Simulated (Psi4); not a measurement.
# r2SCAN/6-311+G(d,p) run of AlF3 (SMILES F[Al](F)F)

What is the energy change on altering one bond length of AlF3 at r2SCAN/6-311+G**? 

Program for the calculation: Psi4 1.11.

## (1) The molecule

AlF3 has 4 atoms, charge 0, and is taken as a singlet. SMILES: `F[Al](F)F`. Geometry: relaxed at PBE0-D4/def2-TZVP.

Bond lengths: F1–Al2 1.629 Å, Al2–F3 1.629 Å, Al2–F4 1.629 Å. Angles: F1–Al2–F3 120.0°, F1–Al2–F4 120.0°, F3–Al2–F4 120.0°.

## (2) A single-point energy at r2SCAN/6-311+G(d,p)

job.dat reads:

```
memory 2200 MB

molecule {
  0 1
  F
  Al 1 r2
  F 2 r3 1 a3
  F 2 r4 1 a4 3 d4

  r2 = 1.628959
  r3 = 1.62896
  a3 = 120.00107
  r4 = 1.628957
  a4 = 119.99909
  d4 = 179.99852
  symmetry c1
}

set basis 6-311+G**
set puream true
set e_convergence 1e-09
set d_convergence 1e-08
set scf_type pk
set dft_radial_points 99
set dft_spherical_points 590

energy_value, wavefunction = energy('r2scan', return_wfn=True)
print_variables()
```

The run is started by

```bash
$ psi4 job.dat job.out -n 1
```

job.out:

```text
[...]
  Running in c1 symmetry.
[...]
  Nuclear repulsion =  159.600555430135813
[...]
  Multiplicity = 1
[...]
  Nalpha       = 20
  Nbeta        = 20
[...]
    Number of basis functions: 96
[...]
   @RKS iter   1:  -541.89285512564834   -5.50560e-01   9.38251e-03 DIIS/ADIIS
[...]
   @RKS iter  10:  -542.13072704440287   -4.54747e-13   2.24802e-09 DIIS
[...]
    Orbital Energies [Eh]
    ---------------------
    Doubly Occupied:
       1A    -55.829844     2A    -24.483924     3A    -24.483923
       4A    -24.483919     5A     -4.143903     6A     -2.686401
       7A     -2.679851     8A     -2.679850     9A     -1.152110
      10A     -1.140600    11A     -1.140599    12A     -0.476375
      13A     -0.436913    14A     -0.436912    15A     -0.416416
      16A     -0.404051    17A     -0.404050    18A     -0.397474
      19A     -0.397473    20A     -0.378121
[...]
  @RKS Final Energy:  -542.13072704440287
   => Energetics <=
    Nuclear Repulsion Energy =            159.6005554301358131
    One-Electron Energy =               -1073.9792160819529272
    Two-Electron Energy =                 422.3805319448704267
    DFT Exchange-Correlation Energy =     -50.1325983374562441
    Empirical Dispersion Energy =           0.0000000000000000
    VV10 Nonlocal Energy =                  0.0000000000000000
    Total Energy =                       -542.1307270444028745
[...]
 Multipole Moments:
 ------------------------------------------------------------------------------------
     Multipole            Electronic (a.u.)      Nuclear  (a.u.)        Total (a.u.)
 ------------------------------------------------------------------------------------
 L = 1.  Multiply by 2.5417464519 to convert [e a0] to [Debye]
 Dipole X            :         -0.0000351           -0.0000034           -0.0000385
 Dipole Y            :         -0.0000307           -0.0000024           -0.0000331
 Dipole Z            :         -0.0000063           -0.0000003           -0.0000066
 Magnitude           :                                                    0.0000512
[...]
```

Wall time 41 s (1 thread of Intel Xeon at 2.50GHz (Skylake/Cascade Lake), shared host); peak memory 0.92 GiB.

## (3) The distorted shape at the same level

alf3.in reads:

```
memory 2200 MB

molecule system {
  0 1
  F
  Al 1 1.628959
  F 2 2.4434 1 120.00107
  F 2 1.628957 1 119.99909 3 179.99853
  units angstrom
  symmetry c1
}

set basis 6-311+G**
set puream true
set e_convergence 1e-09
set d_convergence 1e-08
set scf_type pk
set dft_radial_points 99
set dft_spherical_points 590

energy_value, wavefunction = energy('r2scan', return_wfn=True)
oeprop(wavefunction, 'MULLIKEN_CHARGES', 'LOWDIN_CHARGES', 'DIPOLE', title='R2SCAN')
print_variables()
```

The run is started by

```bash
$ psi4 -n 1 alf3.in alf3.out
```

alf3.out:

```text
[...]
  Running in c1 symmetry.
[...]
  Nuclear repulsion =  140.694603120571230
[...]
  Multiplicity = 1
[...]
  Nalpha       = 20
  Nbeta        = 20
[...]
    Number of basis functions: 96
[...]
   @RKS iter   1:  -541.72856330213210   -5.99348e-01   9.76897e-03 DIIS/ADIIS
[...]
   @RKS iter  12:  -542.01961957651326   -4.43379e-12   5.92927e-09 DIIS
[...]
    Orbital Energies [Eh]
    ---------------------
    Doubly Occupied:
       1A    -55.909017     2A    -24.522179     3A    -24.522177
       4A    -24.416748     5A     -4.214608     6A     -2.756723
       7A     -2.750879     8A     -2.749962     9A     -1.184611
      10A     -1.176799    11A     -1.022919    12A     -0.502852
      13A     -0.469951    14A     -0.444668    15A     -0.444602
      16A     -0.431419    17A     -0.421919    18A     -0.336310
      19A     -0.296064    20A     -0.294551
[...]
  @RKS Final Energy:  -542.01961957651326
   => Energetics <=
    Nuclear Repulsion Energy =            140.6946031205712302
    One-Electron Energy =               -1035.6239889618752841
    Two-Electron Energy =                 402.8666409622966853
    DFT Exchange-Correlation Energy =     -49.9568746975058531
    Empirical Dispersion Energy =           0.0000000000000000
    VV10 Nonlocal Energy =                  0.0000000000000000
    Total Energy =                       -542.0196195765132643
[...]
 Multipole Moments:
 ------------------------------------------------------------------------------------
     Multipole            Electronic (a.u.)      Nuclear  (a.u.)        Total (a.u.)
 ------------------------------------------------------------------------------------
 L = 1.  Multiply by 2.5417464519 to convert [e a0] to [Debye]
 Dipole X            :         -0.0000307           -0.0000034           -0.0000341
 Dipole Y            :          0.9729422            0.0657923            1.0387345
 Dipole Z            :         -0.5617671           -0.0379885           -0.5997557
 Magnitude           :                                                    1.1994483
[...]
  Mulliken Charges: (a.u.)
   Center  Symbol    Alpha    Beta     Spin     Total
       1     F     4.62123  4.62123  0.00000 -0.24245
       2    AL     5.98991  5.98991  0.00000  1.02017
       3     F     4.76763  4.76763  0.00000 -0.53527
       4     F     4.62123  4.62123  0.00000 -0.24245
   Total alpha = 20.00000, Total beta = 20.00000, Total charge = -0.00000
  Lowdin Charges: (a.u.)
   Center  Symbol    Alpha    Beta     Spin     Total
       1     F     4.66220  4.66220  0.00000 -0.32439
       2    AL     5.88372  5.88372  0.00000  1.23257
[...]
```

Run time: 51 s. Hardware: 1 thread of Intel Xeon at 2.50GHz (Skylake/Cascade Lake), shared host; peak memory 0.92 GiB.

## (4) Outcome

At r2SCAN/6-311+G**:

| quantity | value |
| --- | --- |
| first shape: total energy | -542.13073 Eh |
| first shape: dipole moment | 0.00 D |
| first shape: HOMO energy | -10.29 eV |
| first shape: LUMO energy | -2.11 eV |
| first shape: HOMO–LUMO gap | 8.18 eV |
| distorted shape: total energy | -542.01962 Eh |
| distorted shape: dipole moment | 3.05 D |
| distorted shape: HOMO energy | -8.02 eV |
| distorted shape: LUMO energy | -4.51 eV |
| distorted shape: HOMO–LUMO gap | 3.50 eV |
| energy change with the Al2–F3 bond stretched from 1.629 to 2.443 Å | 3.023 eV |

**Reading.** With the Al2–F3 bond stretched from 1.629 to 2.443 Å the energy rises by 3.02 eV (292 kJ/mol). The first shape isn't relaxed at this level, so the change isn't measured from a minimum. Mulliken charges (distorted shape) run from -0.54 on F3 to +1.02 on Al2; in a basis this large or diffuse they mean little.
